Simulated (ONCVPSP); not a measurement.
# Md, ONCV: a sweep of the fcfact, part 2 of 2

One potential is built and tested. Then the fcfact is changed, to learn what it costs or gains.

ONCVPSP 4.0.1; first potential PBE, scalar-relativistic. The steps go on from the part before.

## 6. Changed: fcfact = 1.3

The input, Md.dat:

```
# ATOM AND REFERENCE CONFIGURATION
# atsym  z   nc   nv     iexc    psfile
  Md 101.00   14    4        4      upf
#
#   n    l    f
    1    0    2.00
    2    0    2.00
    2    1    6.00
    3    0    2.00
    3    1    6.00
    3    2   10.00
    4    0    2.00
    4    1    6.00
    4    2   10.00
    4    3   14.00
    5    0    2.00
    5    1    6.00
    5    2   10.00
    5    3   12.00
    6    0    2.00
    6    1    6.00
    6    2    1.00
    7    0    2.00
#
# PSEUDOPOTENTIAL AND OPTIMIZATION
# lmax
    2
#
#   l,   rc,      ep,       ncon, nbas, qcut
    0    2.30    0.00    3    7    4.40
    1    2.20    0.00    4    9    5.50
    2    4.00    0.00    4    8    3.80
#
# LOCAL POTENTIAL
# lloc, lpopt,  rc(5),   dvloc0
    1    5    2.20    0.00
#
# VANDERBILT-KLEINMAN-BYLANDER PROJECTORs
# l, nproj, debl
    0    2    0.60
    1    0    1.00
    2    2    3.90
#
# MODEL CORE CHARGE
# icmod, fcfact, rcfact
    3    1.30    1.25
#
# LOG DERIVATIVE ANALYSIS
# epsh1, epsh2, depsh
   -4.00    5.00    0.02
#
# OUTPUT GRID
# rlmax, drl
    6.00    0.01
#
# TEST CONFIGURATIONS
# ncnf
    4
# nvcnf
#   n    l    f
    4
    6    0    2.00
    6    1    6.00
    6    2    1.00
    7    0    1.00
#
    4
    6    0    2.00
    6    1    6.00
    6    2    1.00
    7    0    0.00
#
    4
    6    0    2.00
    6    1    6.00
    6    2    0.00
    7    0    0.00
#
    5
    6    0    2.00
    6    1    6.00
    6    2    0.00
    7    0    2.00
    7    1    1.00
#
```

Started as:

```sh
$ oncvpsp.x < Md.dat > Md.out
```

Output in Md.out (without the consistency checks and plot data):

```text
ONCVPSP  (Optimized Norm-Conservinng Vanderbilt PSeudopotential)
scalar-relativistic version 4.0.1

[... all-electron levels as in step 2 ...]

Begin loop to  construct optimized pseudo wave functions
and semi-local pseudopoentials for all angular momenta

Calculating optimized projector #   1

 for l=   0

    Fraction of norm inside rc  0.988592
    Optimizing pswf for qcut=   4.41 a_B^-1,  ecut=   9.72 Ha
    Residual kinetic energy error=  5.70D-06 Ha

    Energy error per electron        Cutoff
         Ha          eV             Ha
         0.01000     0.27211        3.81
         0.00100     0.02721        5.02
         0.00010     0.00272        6.06
         0.00001     0.00027        8.05

Calculating optimized projector #   2

 for l=   0

    Fraction of norm inside rc  0.132532
    Optimizing pswf for qcut=   4.41 a_B^-1,  ecut=   9.72 Ha
    Residual kinetic energy error=  5.24D-05 Ha

    Energy error per electron        Cutoff
         Ha          eV             Ha
         0.01000     0.27211        3.01
         0.00100     0.02721        4.29
         0.00010     0.00272        8.86
         0.00001     0.00027       29.65

Calculating optimized projector #   1

 for l=   1

    Fraction of norm inside rc  0.885793
    Optimizing pswf for qcut=   5.50 a_B^-1,  ecut=  15.12 Ha
    Residual kinetic energy error=  8.95D-06 Ha

    Energy error per electron        Cutoff
         Ha          eV             Ha
         0.01000     0.27211        5.09
         0.00100     0.02721        7.12
         0.00010     0.00272       12.15
         0.00001     0.00027       14.98

   Wellstate for l =  2  n = 11
     eigenvalue =   3.8449
     asymptotic potential =   4.3449
     half-point radius =  6.3032

Calculating optimized projector #   1

 for l=   2

    Fraction of norm inside rc  0.741474
    Optimizing pswf for qcut=   3.80 a_B^-1,  ecut=   7.21 Ha
    Residual kinetic energy error=  6.28D-07 Ha

    Energy error per electron        Cutoff
         Ha          eV             Ha
         0.01000     0.27211        3.56
         0.00100     0.02721        4.76
         0.00010     0.00272        5.65
         0.00001     0.00027        6.58

Calculating optimized projector #   2

 for l=   2

    Fraction of norm inside rc  0.205018
    Optimizing pswf for qcut=   3.80 a_B^-1,  ecut=   7.21 Ha
    Residual kinetic energy error=  2.80D-04 Ha

    Energy error per electron        Cutoff
         Ha          eV             Ha
         0.01000     0.27211        6.44
         0.00100     0.02721        7.33
         0.00010     0.00272       15.84
         0.00001     0.00027       21.09

Construct Vanderbilt / Kleinmman-Bylander projectors

B matrix Hermiticity error, ll=   0
   1   2    2.9290E-04

  Orthonormal projector coefficients  1.2320E+00 -4.2324E-01

B matrix Hermiticity error, ll=   2
   1   2    1.9400E-04

  Orthonormal projector coefficients -2.4470E+00  1.0378E+00

Model core correction analysis
  based on d2Exc/dn_idn_j

d2excae - all-electron derivatives

   -2.189487D-02   -1.707628D-02   -3.605683D-03   -1.251981D-03
   -1.707622D-02   -1.997564D-02   -8.187736D-03   -3.447116D-03
   -3.605603D-03   -8.187621D-03   -1.644453D-02   -1.832316D-02
   -1.251794D-03   -3.446385D-03   -1.832110D-02   -2.442308D-02

d2excps - pseudofunction derivatives with no core correction

   -5.815988D-02   -2.968470D-02   -4.004783D-03   -3.826173D-03
   -2.968718D-02   -2.978251D-02   -9.762843D-03   -4.332457D-03
   -4.004713D-03   -9.762665D-03   -1.942612D-02   -2.031413D-02
   -3.827142D-03   -4.331367D-03   -2.031128D-02   -2.604452D-02

rms 2nd derivative error    1.051453E-02

rmatch, rhocmatch    1.3971    3.1557

Teter function model core charge with specified parameters

d2excps - pseudofunction derivatives with core correction

   -4.689226D-02   -2.554071D-02   -3.771954D-03   -3.105535D-03
   -2.554166D-02   -2.719596D-02   -9.502694D-03   -4.169945D-03
   -3.771786D-03   -9.502556D-03   -1.928220D-02   -2.023279D-02
   -3.105620D-03   -4.168928D-03   -2.022990D-02   -2.590996D-02

rms 2nd derivative error    7.285673E-03

Pseudoatom total energy  -39.796909

Diagnostic tests using Vanderbilt-Kleinman-Bylander pseudopotentials
  1 or more projectors used as specified by nproj input data

   l    rcore       rmatch      e in        delta e   norm test  slope test

   0   2.3090990   2.3792083  -2.4436045   0.0000066   1.0003376   1.0003200
   0   2.3090990   2.3792083  -0.1828601   0.0000105   1.0000550   0.9999303

   1   2.2011960   2.2680291  -1.0557774  -0.0000009   0.9999979   1.0000018

   2   4.0036563   4.1252160  -0.0551352  -0.0000007   0.9986368   0.9986315
   2   4.0036563   4.1252160   3.8448648   0.0000003   0.9984822   0.9984822

 Testing for bound ghosts
   n   l    E NL Schr. Eq   E Basis Diag.   E Cutoff

   1   0       -2.443598       -2.443599     36.00
   2   0       -0.182850       -0.171648     36.00

   3   2       -0.055136       -0.054849     21.50

 Testing for highly-localized positive-energy ghosts
       l    <radius>/rc     E Basis Diag.   E Cutoff

       2        0.531286        4.260028     21.50  WARNING - GHOST(+)

Test configuration 0

   n   l     f        eae           eps        diff
   1   0  2.0000-5391.07245772
   2   0  2.0000-1046.11985491
   2   1  6.0000 -834.22701374
   3   0  2.0000 -271.81094293
   3   1  6.0000 -214.30863471
   3   2 10.0000 -172.05534185
   4   0  2.0000  -72.96193250
   4   1  6.0000  -54.28867114
   4   2 10.0000  -38.18580906
   4   3 14.0000  -22.00655905
   5   0  2.0000  -16.96279508
   5   1  6.0000  -10.96410187
   5   2 10.0000   -5.41938527
   5   3 12.0000   -0.38245576
   6   0  2.0000   -2.44360445   -2.44359783    6.62D-06
   6   1  6.0000   -1.05577740   -1.05577828   -8.78D-07
   6   2  1.0000   -0.05513519   -0.05513586   -6.77D-07
   7   0  2.0000   -0.18286014   -0.18284963    1.05D-05

    Total energies and differences
      AE_ref= -3.56537431D+04  AE_tst= -3.56537431D+04  dif=  0.00D+00
      PS_ref= -3.97969087D+01  PS_tst= -3.97969087D+01  dif= -8.53D-14
      PSP excitation error=  8.53D-14

Test configuration 1

   n   l     f        eae           eps        diff
   1   0  2.0000-5391.32184771
   2   0  2.0000-1046.36815970
   2   1  6.0000 -834.47530699
   3   0  2.0000 -272.05895224
   3   1  6.0000 -214.55664310
   3   2 10.0000 -172.30331087
   4   0  2.0000  -73.21002140
   4   1  6.0000  -54.53675626
   4   2 10.0000  -38.43387303
   4   3 14.0000  -22.25459840
   5   0  2.0000  -17.21082531
   5   1  6.0000  -11.21215156
   5   2 10.0000   -5.66739079
   5   3 12.0000   -0.63033103
   6   0  2.0000   -2.69185395   -2.68670067    5.15D-03
   6   1  6.0000   -1.30371713   -1.29707361    6.64D-03
   6   2  1.0000   -0.27605825   -0.27211277    3.95D-03
   7   0  1.0000   -0.39106175   -0.38583392    5.23D-03

    Total energies and differences
      AE_ref= -3.56537431D+04  AE_tst= -3.56534591D+04  dif=  2.84D-01
      PS_ref= -3.97969087D+01  PS_tst= -3.95151503D+01  dif=  2.82D-01
      PSP excitation error=  2.25D-03

Test configuration 2

psatom: WARNING lschvkbb convergence error n,l,iter=   3   2   4
ea(ii),et,emin,emax -6.009543E-02 -6.610497E-02 -6.610497E-02 -6.610497E-02
run_config: WARNING for fully non-local PS atom, stg. 1
 WARNING no output for configuration 3

Test configuration 3

psatom: WARNING lschvkbb convergence error n,l,iter=   3   2   3
ea(ii),et,emin,emax -5.513586E-02 -6.064945E-02 -6.064945E-02 -6.064945E-02
run_config: WARNING for fully non-local PS atom, stg. 1
 WARNING no output for configuration 4

Test configuration 4

   n   l     f        eae           eps        diff
   1   0  2.0000-5391.16864367
   2   0  2.0000-1046.21739843
   2   1  6.0000 -834.32455775
   3   0  2.0000 -271.90770348
   3   1  6.0000 -214.40537317
   3   2 10.0000 -172.15225103
   4   0  2.0000  -73.05872852
   4   1  6.0000  -54.38550952
   4   2 10.0000  -38.28269145
   4   3 14.0000  -22.10333503
   5   0  2.0000  -17.05996300
   5   1  6.0000  -11.06157546
   5   2 10.0000   -5.51757892
   5   3 12.0000   -0.48113088
   6   0  2.0000   -2.54452287   -2.53461573    9.91D-03
   6   1  6.0000   -1.15222300   -1.14426003    7.96D-03
   7   0  2.0000   -0.23399905   -0.22948103    4.52D-03
   7   1  1.0000   -0.07033591   -0.07326700   -2.93D-03

    Total energies and differences
      AE_ref= -3.56537431D+04  AE_tst= -3.56537125D+04  dif=  3.06D-02
      PS_ref= -3.97969087D+01  PS_tst= -3.97727600D+01  dif=  2.41D-02
      PSP excitation error=  6.42D-03
```

It took 5.4 s on 1 thread, shared host.

2 tests gave no usable energy difference (6s2 6p6 6d1 7s0; 6s2 6p6 6d0 7s0).

The tests as a table, with energies relative to 6s2 6p6 6d1 7s2.

| valence configuration | charge | ΔE all-electron (eV) | error AE − PS (meV) |
| --- | --- | --- | --- |
| 6s2 6p6 6d1 7s1 | +1 | 7.728 | +61 |
| 6s2 6p6 6d0 7s2 7p1 | 0 | 0.832 | +175 |

With this change the loose cutoff stays at 7.1 Ha, the largest error in the tests that it solved is +175 meV (6s2 6p6 6d0 7s2 7p1) and there is no bound ghost. The cutoff and ghost tests hold the potential at its reference, so a core or compensation setting can't move them.

## 7. Now with fcfact = 7.6

Changes to Md.dat since step 6:

```diff
@@ -45,3 +45,3 @@
 # icmod, fcfact, rcfact
-    3    1.30    1.25
+    3    7.60    1.25
 #
```

Started as:

```sh
$ oncvpsp.x < Md.dat > Md.out
```

The output, Md.out (without the consistency checks and plot data):

```text
ONCVPSP  (Optimized Norm-Conservinng Vanderbilt PSeudopotential)
scalar-relativistic version 4.0.1

[... all-electron levels as in step 2 ...]

Begin loop to  construct optimized pseudo wave functions
and semi-local pseudopoentials for all angular momenta

Calculating optimized projector #   1

 for l=   0

    Fraction of norm inside rc  0.988592
    Optimizing pswf for qcut=   4.41 a_B^-1,  ecut=   9.72 Ha
    Residual kinetic energy error=  5.70D-06 Ha

    Energy error per electron        Cutoff
         Ha          eV             Ha
         0.01000     0.27211        3.81
         0.00100     0.02721        5.02
         0.00010     0.00272        6.06
         0.00001     0.00027        8.05

Calculating optimized projector #   2

 for l=   0

    Fraction of norm inside rc  0.132532
    Optimizing pswf for qcut=   4.41 a_B^-1,  ecut=   9.72 Ha
    Residual kinetic energy error=  5.24D-05 Ha

    Energy error per electron        Cutoff
         Ha          eV             Ha
         0.01000     0.27211        3.01
         0.00100     0.02721        4.29
         0.00010     0.00272        8.86
         0.00001     0.00027       29.65

Calculating optimized projector #   1

 for l=   1

    Fraction of norm inside rc  0.885793
    Optimizing pswf for qcut=   5.50 a_B^-1,  ecut=  15.12 Ha
    Residual kinetic energy error=  8.95D-06 Ha

    Energy error per electron        Cutoff
         Ha          eV             Ha
         0.01000     0.27211        5.09
         0.00100     0.02721        7.12
         0.00010     0.00272       12.15
         0.00001     0.00027       14.98

   Wellstate for l =  2  n = 11
     eigenvalue =   3.8449
     asymptotic potential =   4.3449
     half-point radius =  6.3032

Calculating optimized projector #   1

 for l=   2

    Fraction of norm inside rc  0.741474
    Optimizing pswf for qcut=   3.80 a_B^-1,  ecut=   7.21 Ha
    Residual kinetic energy error=  6.28D-07 Ha

    Energy error per electron        Cutoff
         Ha          eV             Ha
         0.01000     0.27211        3.56
         0.00100     0.02721        4.76
         0.00010     0.00272        5.65
         0.00001     0.00027        6.58

Calculating optimized projector #   2

 for l=   2

    Fraction of norm inside rc  0.205018
    Optimizing pswf for qcut=   3.80 a_B^-1,  ecut=   7.21 Ha
    Residual kinetic energy error=  2.80D-04 Ha

    Energy error per electron        Cutoff
         Ha          eV             Ha
         0.01000     0.27211        6.44
         0.00100     0.02721        7.33
         0.00010     0.00272       15.84
         0.00001     0.00027       21.09

Construct Vanderbilt / Kleinmman-Bylander projectors

B matrix Hermiticity error, ll=   0
   1   2    2.9290E-04

  Orthonormal projector coefficients  1.2320E+00 -4.2324E-01

B matrix Hermiticity error, ll=   2
   1   2    1.9400E-04

  Orthonormal projector coefficients -2.4470E+00  1.0378E+00

Model core correction analysis
  based on d2Exc/dn_idn_j

d2excae - all-electron derivatives

   -2.189487D-02   -1.707628D-02   -3.605683D-03   -1.251981D-03
   -1.707622D-02   -1.997564D-02   -8.187736D-03   -3.447116D-03
   -3.605603D-03   -8.187621D-03   -1.644453D-02   -1.832316D-02
   -1.251794D-03   -3.446385D-03   -1.832110D-02   -2.442308D-02

d2excps - pseudofunction derivatives with no core correction

   -5.815988D-02   -2.968470D-02   -4.004783D-03   -3.826173D-03
   -2.968718D-02   -2.978251D-02   -9.762843D-03   -4.332457D-03
   -4.004713D-03   -9.762665D-03   -1.942612D-02   -2.031413D-02
   -3.827142D-03   -4.331367D-03   -2.031128D-02   -2.604452D-02

rms 2nd derivative error    1.051453E-02

rmatch, rhocmatch    1.3971    3.1557

Teter function model core charge with specified parameters

d2excps - pseudofunction derivatives with core correction

   -2.741464D-02   -1.712231D-02   -3.170873D-03   -1.978902D-03
   -1.712223D-02   -2.051710D-02   -8.448237D-03   -3.842136D-03
   -3.170732D-03   -8.448210D-03   -1.849555D-02   -1.978995D-02
   -1.978701D-03   -3.841344D-03   -1.978691D-02   -2.541814D-02

rms 2nd derivative error    1.622979E-03

Pseudoatom total energy  -40.171851

Diagnostic tests using Vanderbilt-Kleinman-Bylander pseudopotentials
  1 or more projectors used as specified by nproj input data

   l    rcore       rmatch      e in        delta e   norm test  slope test

   0   2.3090990   2.3792083  -2.4436045   0.0000066   1.0003376   1.0003200
   0   2.3090990   2.3792083  -0.1828601   0.0000105   1.0000550   0.9999303

   1   2.2011960   2.2680291  -1.0557774  -0.0000009   0.9999979   1.0000018

   2   4.0036563   4.1252160  -0.0551352  -0.0000007   0.9986368   0.9986315
   2   4.0036563   4.1252160   3.8448648   0.0000003   0.9984822   0.9984822

 Testing for bound ghosts
   n   l    E NL Schr. Eq   E Basis Diag.   E Cutoff

   1   0       -2.443598       -2.443599     36.00
   2   0       -0.182850       -0.171648     36.00

   3   2       -0.055136       -0.054849     21.50

 Testing for highly-localized positive-energy ghosts
       l    <radius>/rc     E Basis Diag.   E Cutoff

       2        0.531286        4.260028     21.50  WARNING - GHOST(+)

Test configuration 0

   n   l     f        eae           eps        diff
   1   0  2.0000-5391.07245772
   2   0  2.0000-1046.11985491
   2   1  6.0000 -834.22701374
   3   0  2.0000 -271.81094293
   3   1  6.0000 -214.30863471
   3   2 10.0000 -172.05534185
   4   0  2.0000  -72.96193250
   4   1  6.0000  -54.28867114
   4   2 10.0000  -38.18580906
   4   3 14.0000  -22.00655905
   5   0  2.0000  -16.96279508
   5   1  6.0000  -10.96410187
   5   2 10.0000   -5.41938527
   5   3 12.0000   -0.38245576
   6   0  2.0000   -2.44360445   -2.44359783    6.62D-06
   6   1  6.0000   -1.05577740   -1.05577828   -8.78D-07
   6   2  1.0000   -0.05513519   -0.05513586   -6.77D-07
   7   0  2.0000   -0.18286014   -0.18284963    1.05D-05

    Total energies and differences
      AE_ref= -3.56537431D+04  AE_tst= -3.56537431D+04  dif=  0.00D+00
      PS_ref= -4.01718512D+01  PS_tst= -4.01718512D+01  dif=  7.11D-14
      PSP excitation error= -7.11D-14

Test configuration 1

   n   l     f        eae           eps        diff
   1   0  2.0000-5391.32184771
   2   0  2.0000-1046.36815970
   2   1  6.0000 -834.47530699
   3   0  2.0000 -272.05895224
   3   1  6.0000 -214.55664310
   3   2 10.0000 -172.30331087
   4   0  2.0000  -73.21002140
   4   1  6.0000  -54.53675626
   4   2 10.0000  -38.43387303
   4   3 14.0000  -22.25459840
   5   0  2.0000  -17.21082531
   5   1  6.0000  -11.21215156
   5   2 10.0000   -5.66739079
   5   3 12.0000   -0.63033103
   6   0  2.0000   -2.69185395   -2.68681435    5.04D-03
   6   1  6.0000   -1.30371713   -1.29677237    6.94D-03
   6   2  1.0000   -0.27605825   -0.27217330    3.88D-03
   7   0  1.0000   -0.39106175   -0.38604510    5.02D-03

    Total energies and differences
      AE_ref= -3.56537431D+04  AE_tst= -3.56534591D+04  dif=  2.84D-01
      PS_ref= -4.01718512D+01  PS_tst= -3.98900140D+01  dif=  2.82D-01
      PSP excitation error=  2.17D-03

Test configuration 2

psatom: WARNING lschvkbb convergence error n,l,iter=   3   2   4
ea(ii),et,emin,emax -6.010224E-02 -6.611246E-02 -6.611246E-02 -6.611246E-02
run_config: WARNING for fully non-local PS atom, stg. 1
 WARNING no output for configuration 3

Test configuration 3

psatom: WARNING lschvkbb convergence error n,l,iter=   3   2   3
ea(ii),et,emin,emax -5.513586E-02 -6.064945E-02 -6.064945E-02 -6.064945E-02
run_config: WARNING for fully non-local PS atom, stg. 1
 WARNING no output for configuration 4

Test configuration 4

   n   l     f        eae           eps        diff
   1   0  2.0000-5391.16864367
   2   0  2.0000-1046.21739843
   2   1  6.0000 -834.32455775
   3   0  2.0000 -271.90770348
   3   1  6.0000 -214.40537317
   3   2 10.0000 -172.15225103
   4   0  2.0000  -73.05872852
   4   1  6.0000  -54.38550952
   4   2 10.0000  -38.28269145
   4   3 14.0000  -22.10333503
   5   0  2.0000  -17.05996300
   5   1  6.0000  -11.06157546
   5   2 10.0000   -5.51757892
   5   3 12.0000   -0.48113088
   6   0  2.0000   -2.54452287   -2.53445042    1.01D-02
   6   1  6.0000   -1.15222300   -1.14470617    7.52D-03
   7   0  2.0000   -0.23399905   -0.22971121    4.29D-03
   7   1  1.0000   -0.07033591   -0.07320431   -2.87D-03

    Total energies and differences
      AE_ref= -3.56537431D+04  AE_tst= -3.56537125D+04  dif=  3.06D-02
      PS_ref= -4.01718512D+01  PS_tst= -4.01474301D+01  dif=  2.44D-02
      PSP excitation error=  6.15D-03
```

It took 4.5 s on 1 thread, shared host.

2 tests gave no usable energy difference (6s2 6p6 6d1 7s0; 6s2 6p6 6d0 7s0).

Energies count from the reference configuration 6s2 6p6 6d1 7s2; the error is all-electron less pseudo.

```tsv
valence configuration	charge	ΔE all-electron (eV)	error AE − PS (meV)
6s2 6p6 6d1 7s1	+1	7.728	+59
6s2 6p6 6d0 7s2 7p1	0	0.832	+167
```

Compared with the first run, the loose cutoff stays at 7.1 Ha, the largest error in the tests that it solved is +167 meV (6s2 6p6 6d0 7s2 7p1) and there is no bound ghost. The cutoff and ghost tests hold the potential at its reference, so a core or compensation setting can't move them.

## 8. Comparison

This closing draws on all 2 parts.

Cutoffs, loose and tight: the cutoffs (Ha) at which the residual kinetic energy of the hardest occupied pseudo-wave falls to 1 and 0.1 mHa per electron; empty and scattering waves don't count. The number of plane waves in a given cell goes as the cutoff to the power 3/2; it is given for the loose cutoff, relative to the first potential. Test errors are all-electron less pseudo. The phase difference is the largest within 0.5 Ha of zero, over the channels with partial waves. The table holds 7 more runs of the series, not printed above.

| fcfact | outcome | cutoff, loose | cutoff, tight | plane waves, relative | bound ghosts | largest test error (meV) | phase difference near zero (rad) |
| --- | --- | --- | --- | --- | --- | --- | --- |
| 1.3 | generated | 7.1 Ha | 12 Ha | 1.00 | none | +175 (2 tests unsolved) | 2.245 |
| 1.9 | generated | 7.1 Ha | 12 Ha | 1.00 | none | +174 (2 tests unsolved) | 2.245 |
| 2.9 | generated | 7.1 Ha | 12 Ha | 1.00 | none | +173 (2 tests unsolved) | 2.245 |
| 3.5 | generated | 7.1 Ha | 12 Ha | 1.00 | none | +172 (2 tests unsolved) | 2.245 |
| 4 (first) | generated | 7.1 Ha | 12 Ha | 1.00 | none | +171 (2 tests unsolved) | 2.245 |
| 4.8 | generated | 7.1 Ha | 12 Ha | 1.00 | none | +170 (2 tests unsolved) | 2.245 |
| 5.6 | generated | 7.1 Ha | 12 Ha | 1.00 | none | +170 (2 tests unsolved) | 2.245 |
| 6.4 | generated | 7.1 Ha | 12 Ha | 1.00 | none | +169 (2 tests unsolved) | 2.245 |
| 7.1 | generated | 7.1 Ha | 12 Ha | 1.00 | none | +168 (2 tests unsolved) | 2.245 |
| 7.6 | generated | 7.1 Ha | 12 Ha | 1.00 | none | +167 (2 tests unsolved) | 2.245 |

In words: Over this range the loose cutoff stays at 7.1 Ha. The cutoffs concern the waves at a fixed potential, which this setting can't move; it bears on the density and its cutoff, which were not tested.

The first potential by itself. By total energies transferability is poor: the largest error is 171 meV on 0.8 eV, for 6s2 6p6 6d0 7s2 7p1. Of the tests 2 gave no usable energy difference, which is a warning in itself. By its cutoff, 7.1 Ha for the looser tolerance, it is soft on the atom at that tolerance. At the looser tolerance the 6p wave is the slowest; 6s needs 5 Ha.
